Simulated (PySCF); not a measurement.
**[RuO2]+: structure of the doublet**

Where does doublet [RuO2]+ go from a side-on start, is the end point a minimum, and what are its modes, charges and moments?

The runs use PySCF 2.14.0; PBE0, basis Ru def2-TZVP with ECP28, O def2-TZVP, scalar-relativistic core potentials, no spin–orbit coupling, density fitting.

### Step 1. Starting geometry

3 atoms, charge 1, spin multiplicity 2.

Bond lengths: Ru1–O2 1.918 Å, Ru1–O3 1.918 Å, O2–O3 1.400 Å. Angles: O2–Ru1–O3 42.8°, Ru1–O2–O3 68.6°, Ru1–O3–O2 68.6°.

Z-matrix (Å, degrees; charge 1 multiplicity 2):
```
Ru
O  1 1.9176
O  1 1.9176 2 42.82
```

### Step 2. Side-on start, doublet: relaxation

The steps below are one call of a driver around PySCF. For each, scf.py gives the equivalent set-up of the SCF; relaxations use the driver's own optimiser. Before each start the driver seeks the lowest SCF state from one or more starting densities and follows internal instabilities, so scf.py alone need not reach the same state.

The program finds C2v symmetry in the start, which this walk keeps.

The input, scf.py:

```python
from pyscf import gto, scf, dft
mol = gto.M(atom='''
Ru     0.000000     0.000000    -0.426535
O      0.700000    -0.000000     1.358736
O     -0.700000     0.000000     1.358736''',
    basis={'Ru': 'def2-TZVP', 'O': 'def2-TZVP'},
    ecp={'Ru': 'def2-TZVP'},
    charge=1, spin=1)
mf = dft.UKS(mol, xc='PBE0')
mf.grids.atom_grid = (50, 194)
aux = {'Ru': 'def2-universal-JKFIT', 'O': 'def2-universal-JKFIT'}
mf = mf.density_fit(auxbasis=aux)
mf.kernel()
```

Further steps of the session: Frequencies.

Q: Predict the outcome of this session. Wanted: minimum; geometry; wavenumbers; dipole moment; highest occupied, lowest empty level; polar-tensor charge of Ru1; zero-point energy; ⟨S²⟩.

As calculated:

```
                                          quantity                                                            value
                                           minimum                                  broken-symmetry (Ms = 1/2), C2v
                                          geometry  O–O 1.240 Å, Ru–O 1.989 Å (×2); O–O–Ru 71.8° (×2), O–Ru–O 36.3°
                                wavenumbers (cm⁻¹)                                    323 (b2), 398 (a1), 1419 (a1)
                    dipole moment (centre of mass)                                                           2.29 D
highest occupied, lowest empty level (either spin)                                                 -13.65, -9.92 eV
                        polar-tensor charge of Ru1                                                          +0.90 e
                                 zero-point energy                                                      12.8 kJ/mol
                               entropy at 298.15 K                                                  276.1 J/(mol K)
                                              ⟨S²⟩                                                            1.768
```

The molecule stays C2v, as typed, and the end point is a minimum. The determinant is spin-contaminated (⟨S²⟩ = 1.77 against 0.75), so it is no pure spin state. The strongest infrared band lies at 1419 cm⁻¹ (a1). Other starts or spin states, not run here, may lie lower. The determinant is spin-contaminated (⟨S²⟩ = 1.77, pure value 0.75). One determinant may miss the lowest occupation of an open d or f shell.

Timing: of two of the runs behind this (PySCF; inputs of 3 atoms), the shorter took 14 s of wall time and the longer 33 s, on 4 threads (processor not recorded).
